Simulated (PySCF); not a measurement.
# C6H9FO2: a tour of settings, part 2 of 2

PySCF 2.14.0. Atoms count from 0.

## 6. J couplings: wB97X-D/6-31++G**

What the job is given:

```
{"job": {"kind": "j", "xc": "wB97X-D", "basis": "6-31++G**"}, "charge": 0, "multiplicity": 1}
C     -2.184755     0.899229     0.325197
C     -1.780234    -0.423702    -0.326423
C     -0.375454    -0.794334     0.051019
C     -0.118848    -1.802114     0.877479
F      1.106935    -2.195790     1.229739
C      0.689052     0.032448    -0.585774
O      0.544404     0.614237    -1.632395
O      1.811520     0.067513     0.133610
C      2.878423     0.828706    -0.409864
H     -3.207477     1.150048     0.056939
H     -1.533877     1.699895    -0.015962
H     -2.114108     0.828992     1.408257
H     -1.819651    -0.308384    -1.411014
H     -2.468989    -1.214030    -0.026747
H     -0.880523    -2.426934     1.325943
H      2.572211     1.869213    -0.541001
H      3.177073     0.426151    -1.380065
H      3.695540     0.755175     0.302740
```

Level: wB97X-D/6-31++G** indirect spin-spin coupling, non-relativistic, gas phase.

The log of the run:

```text
coarse grid: 15360 points
cycle   1  E = -484.0605673115  dE =  1.651e+00  |g| = 9.870e-01  |ddm| = 5.174e+00
cycle   2  E = -483.9359587714  dE =  1.246e-01  |g| = 1.342e+00  |ddm| = 4.855e+00
cycle   3  E = -484.2547335453  dE = -3.188e-01  |g| = 1.602e-01  |ddm| = 3.253e+00
cycle   4  E = -484.2587492897  dE = -4.016e-03  |g| = 7.615e-02  |ddm| = 4.691e-01
cycle   5  E = -484.2598318961  dE = -1.083e-03  |g| = 1.243e-02  |ddm| = 1.990e-01
cycle   6  E = -484.2598711152  dE = -3.922e-05  |g| = 5.698e-03  |ddm| = 4.499e-02
cycle   7  E = -484.2598802194  dE = -9.104e-06  |g| = 1.458e-03  |ddm| = 2.518e-02
final grid: 149616 points
cycle   8  E = -484.1946777189  dE = -1.540e-04  |g| = 8.790e-03  |ddm| = 2.587e-01
cycle   9  E = -484.1946788924  dE = -1.174e-06  |g| = 9.502e-03  |ddm| = 4.214e-02
cycle  10  E = -484.1946951283  dE = -1.624e-05  |g| = 9.985e-04  |ddm| = 1.681e-02
cycle  11  E = -484.1946953345  dE = -2.062e-07  |g| = 4.976e-04  |ddm| = 3.782e-03
cycle  12  E = -484.1946954008  dE = -6.629e-08  |g| = 1.428e-04  |ddm| = 1.771e-03
cycle  13  E = -484.1946954051  dE = -4.284e-09  |g| = 5.740e-05  |ddm| = 4.727e-04
cycle  14  E = -484.1946954062  dE = -1.134e-09  |g| = 2.009e-05  |ddm| = 2.777e-04
cycle  15  E = -484.1946954064  dE = -1.469e-10  |g| = 7.503e-06  |ddm| = 1.538e-04
converged SCF energy = -484.1946954064

Indirect spin-spin couplings (Hz)
  i      j    bonds     total        FC       PSO       DSO        SD
  0 C    4 F    4      4.521     4.507     0.134    -0.191     0.071
  0 C    9 H    1    129.966   128.344     0.976     0.646         -
  0 C   10 H    1    135.029   133.459     0.848     0.722         -
  0 C   11 H    1    132.493   130.872     0.929     0.692         -
  0 C   12 H    2     -4.632    -4.704     0.191    -0.119         -
  0 C   13 H    2     -2.996    -3.007     0.173    -0.163         -
  0 C   14 H    4     -1.669    -1.654     0.062    -0.078         -
  1 C    4 F    3      1.565     4.360    -3.191    -0.276     0.672
  1 C    9 H    2     -2.127    -2.186     0.190    -0.131         -
  1 C   10 H    2     -3.013    -3.077     0.141    -0.078         -
  1 C   11 H    2     -3.167    -3.206     0.147    -0.109         -
  1 C   12 H    1    145.035   143.510     0.551     0.974         -
  1 C   13 H    1    138.070   136.387     0.732     0.951         -
  1 C   14 H    3      2.623     2.608    -0.086     0.102         -
  2 C    4 F    2      7.626    21.111   -23.242    -0.089     9.845
  2 C    9 H    3      8.424     8.551     0.189    -0.315         -
  2 C   10 H    3      1.974     1.934    -0.164     0.204         -
  2 C   11 H    3      2.083     1.986    -0.123     0.220         -
  2 C   12 H    2     -8.004    -8.054    -0.099     0.149         -
  2 C   13 H    2     -2.902    -2.698    -0.261     0.057         -
  2 C   14 H    2      8.460     9.649    -0.918    -0.272         -
  2 C   15 H    4     -0.616    -0.528     0.131    -0.219         -
  2 C   16 H    4     -0.669    -0.574     0.128    -0.223         -
  2 C   17 H    4     -0.336    -0.238     0.188    -0.285         -
  3 C    4 F    1   -219.945  -202.302   -14.608     0.932    -3.967
  3 C    9 H    4      0.777     0.838     0.178    -0.239         -
  3 C   10 H    4     -0.267    -0.265     0.168    -0.170         -
  3 C   11 H    4     -0.209    -0.268    -0.088     0.147         -
  3 C   12 H    3      8.143     8.227     0.192    -0.276         -
  3 C   13 H    3      5.615     5.660    -0.301     0.256         -
  3 C   14 H    1    193.256   192.621    -0.506     1.141         -
  3 C   15 H    5      0.166     0.274     0.166    -0.275         -
  3 C   16 H    5      0.245     0.351     0.113    -0.218         -
  4 F    5 C    3     -2.681    -2.500    -0.175     0.166    -0.172
  4 F    6 O    4     -5.634    -1.388    -2.321     0.156    -2.080
  4 F    7 O    4    -17.456   -13.670    -2.702    -0.188    -0.897
  4 F    8 C    5      0.294     0.062     0.249    -0.139     0.122
  4 F    9 H    5      2.126     2.511     0.663    -1.019    -0.030
  4 F   10 H    5     -0.747    -0.263     0.333    -0.746    -0.070
  4 F   11 H    5      0.386     0.187     0.105    -0.354     0.448
  4 F   12 H    4      6.772     7.959     0.168    -1.173    -0.183
  4 F   13 H    4     -2.424    -0.074    -1.420    -0.931     0.001
  4 F   14 H    2     65.664    66.782     2.301    -1.317    -2.101
  4 F   15 H    6      0.789     1.220     0.567    -0.984    -0.015
  4 F   17 H    6      0.365     0.389     0.006    -0.072     0.042
  5 C    9 H    4     -0.169    -0.117     0.130    -0.181         -
  5 C   12 H    3      2.580     2.677    -0.369     0.273         -
  5 C   13 H    3      6.183     6.260     0.182    -0.258         -
  5 C   14 H    3      6.665     6.745     0.244    -0.325         -
  5 C   15 H    3      1.321     1.549    -0.276     0.047         -
  5 C   16 H    3      1.331     1.553    -0.265     0.043         -
  5 C   17 H    3      6.615     6.897     0.236    -0.518         -
  6 O   10 H    5     -0.319    -0.158     0.027    -0.188         -
  6 O   15 H    4     -0.426    -0.600     0.286    -0.112         -
  6 O   16 H    4     -0.401    -0.574     0.274    -0.101         -
  6 O   17 H    4     -0.285    -0.526    -0.005     0.245         -
  7 O   12 H    4      0.467     0.372    -0.051     0.146         -
  7 O   13 H    4     -0.980    -1.015    -0.131     0.166         -
  7 O   14 H    4      0.151    -0.022    -0.008     0.182         -
  7 O   15 H    2     -0.781    -0.259    -0.588     0.067         -
  7 O   16 H    2     -0.716    -0.194    -0.588     0.066         -
  7 O   17 H    2    -11.096   -10.573    -0.536     0.012         -
  8 C   13 H    5      0.156     0.251     0.202    -0.298         -
  8 C   15 H    1    148.661   147.738     0.109     0.814         -
  8 C   16 H    1    147.310   146.396     0.102     0.812         -
  8 C   17 H    1    151.351   150.462     0.133     0.756         -
  9 H   10 H    2    -13.872   -13.329     1.957    -2.501         -
  9 H   11 H    2    -13.140   -12.553     2.038    -2.624         -
  9 H   12 H    3      2.733     2.819     0.269    -0.355         -
  9 H   13 H    3      3.085     3.176     0.248    -0.339         -
  9 H   14 H    5     -0.522    -0.322     0.487    -0.687         -
  9 H   15 H    7     -0.168    -0.015     0.337    -0.490         -
  9 H   16 H    7     -0.268    -0.017     0.590    -0.841         -
  9 H   17 H    7     -0.258     0.001     0.592    -0.851         -
 10 H   11 H    2    -12.877   -12.360     1.859    -2.376         -
 10 H   12 H    3      3.662     3.629     0.077    -0.044         -
 10 H   13 H    3     11.481    12.354     1.802    -2.675         -
 10 H   14 H    5     -0.233     0.089     0.728    -1.051         -
 10 H   15 H    7      0.200    -0.000    -0.543     0.744         -
 10 H   16 H    7     -0.150     0.000     0.338    -0.489         -
 10 H   17 H    7     -0.155     0.001     0.322    -0.477         -
 11 H   12 H    3     11.250    12.107     1.823    -2.681         -
 11 H   13 H    3      2.946     3.049     0.327    -0.430         -
 11 H   14 H    5      0.219     0.089    -0.306     0.437         -
 11 H   16 H    7     -0.249     0.003     0.577    -0.828         -
 11 H   17 H    7     -0.155    -0.000     0.340    -0.494         -
 12 H   13 H    2    -13.084   -12.687     1.628    -2.024         -
 12 H   14 H    4     -2.170    -1.808     0.782    -1.143         -
 12 H   15 H    6     -0.243    -0.063     0.397    -0.576         -
 12 H   16 H    6     -0.233    -0.057     0.383    -0.558         -
 12 H   17 H    6     -0.306     0.025     0.734    -1.066         -
 13 H   14 H    4      0.310    -0.331    -1.275     1.916         -
 13 H   15 H    6     -0.358    -0.047     0.697    -1.007         -
 13 H   16 H    6     -0.351    -0.046     0.683    -0.988         -
 13 H   17 H    6     -0.268     0.051     0.725    -1.044         -
 14 H   15 H    6     -0.565    -0.160     0.840    -1.245         -
 14 H   16 H    6     -0.547    -0.150     0.797    -1.194         -
 14 H   17 H    6     -0.382    -0.018     0.753    -1.117         -
 15 H   16 H    2    -13.128   -12.614     1.713    -2.228         -
 15 H   17 H    2    -11.617   -10.922     1.908    -2.603         -
 16 H   17 H    2    -11.491   -10.802     1.908    -2.597         -
```

Wall time 65 s (1 thread of Arm Neoverse V1, shared host); peak memory 1 GiB.

This basis has no tight s functions, so the Fermi-contact terms are rough.

A choice of the couplings up to four bonds, sorted by the number of bonds, with means over like pairs; isotopes 13C, 19F, 1H, 17O:

```
   pair  bonds  J (Hz)  Fermi contact (Hz)  dihedral (°)
  C3–F4      1  -219.9              -202.3             –
 C3–H14      1   193.3               192.6             –
 C8–H15      1   149.1               148.2             –
 C1–H12      1   141.6               139.9             –
  C0–H9      1   132.5               130.9             –
 F4–H14      2    65.7                66.8             –
 H9–H10      2   -13.3               -12.7             –
H12–H13      2   -13.1               -12.7             –
H15–H16      2   -12.1               -11.4             –
 C2–H14      2     8.5                 9.6             –
  C2–F4      2     7.6                21.1             –
 C2–H12      2    -5.5                -5.4             –
 O7–H15      2    -4.2                -3.7             –
 C0–H12      2    -3.8                -3.9             –
 C3–H12      3     6.9                 6.9             –
 C5–H14      3     6.7                 6.7          -178
 H9–H12      3     5.9                 6.2             –
 C5–H12      3     4.4                 4.5             –
  C2–H9      3     4.2                 4.2             –
 C5–H15      3     3.1                 3.3             –
  F4–C5      3    -2.7                -2.5             0
 C1–H14      3     2.6                 2.6             1
  C1–F4      3     1.6                 4.4           179
  F4–O7      4   -17.5               -13.7             –
  F4–O6      4    -5.6                -1.4             –
  C0–F4      4     4.5                 4.5             –
 F4–H12      4     2.2                 3.9             –
 C0–H14      4    -1.7                -1.7             –
```

The spin-dipole term was solved for some atoms only; pairs without it lack that part.

The response was solved for the nuclei of F, H alone, so couplings that need other nuclei can be missing.

Quadrupole couplings from the field gradients of the same density:

```csv
atom,isotope,eQq/h (MHz),η
O7,17O,-9.396,0.37
O6,17O,8.988,0.04
```

Joined with the shifts from before (BHandHLYP/pcSseg-1, unscaled), the couplings predict the line list below for 400 MHz.

¹H NMR δ 7.10 (d, J = 65.7 Hz, 1H), 4.00 (s, 3H), 2.24 (qd, J = 5.9, 2.2 Hz, 2H), 1.04 (t, J = 5.9 Hz, 3H). The letters are first-order; like nuclei with unlike couplings give more lines.

## 7. Results

This closing draws on all 2 parts.

| quantity | value |
| --- | --- |
| ¹³C shifts against TMS (BHandHLYP/pcSseg-1) | 177.0, 164.3, 127.8, 53.1, 24.4, 18.0 ppm |
| ¹H shifts against TMS (BHandHLYP/pcSseg-1, means over atoms taken as alike) | 7.10, 4.00, 2.24, 1.04 ppm |
| ¹⁹F shifts against CFCl3 (BHandHLYP/pcSseg-1) | -101.7 ppm |
| ¹⁷O shifts against H2O (BHandHLYP/pcSseg-1) | 436.8, 185.2 ppm |
| largest coupling of the table (wB97X-D/6-31++G**) | ¹J(C,F) C3–F4, -219.9 Hz |
| property runs in this session | 5, of which 3 failed and 0 gave unsound results |

In words: Single values in the summary come from the first run of each kind that ended normally (BHandHLYP/pcSseg-1; wB97X-D/6-31++G**), which need not be the best level. The most deshielded carbon is C5 (ester carbonyl carbon), at 177.0 ppm: it is a carbonyl in resonance with an O or N lone pair, the region of acids, esters and amides. H14 (hydrogen on a β carbon of a C=C–C=O unit) lies farthest downfield among hydrogen, at 7.10 ppm; olefinic region. At BHandHLYP/pcSseg-1: The widest tensor belongs to O6: span 704 ppm, with a paramagnetic part of -506 ppm. Of the pairs tabulated at wB97X-D/6-31++G**, C3–F4 couples most strongly (-219.9 Hz; Fermi contact -202.3 Hz). Couplings across rotatable bonds belong to this one conformer; where others are populated, the observed values are averages. Couplings from bases without tight functions are rough.
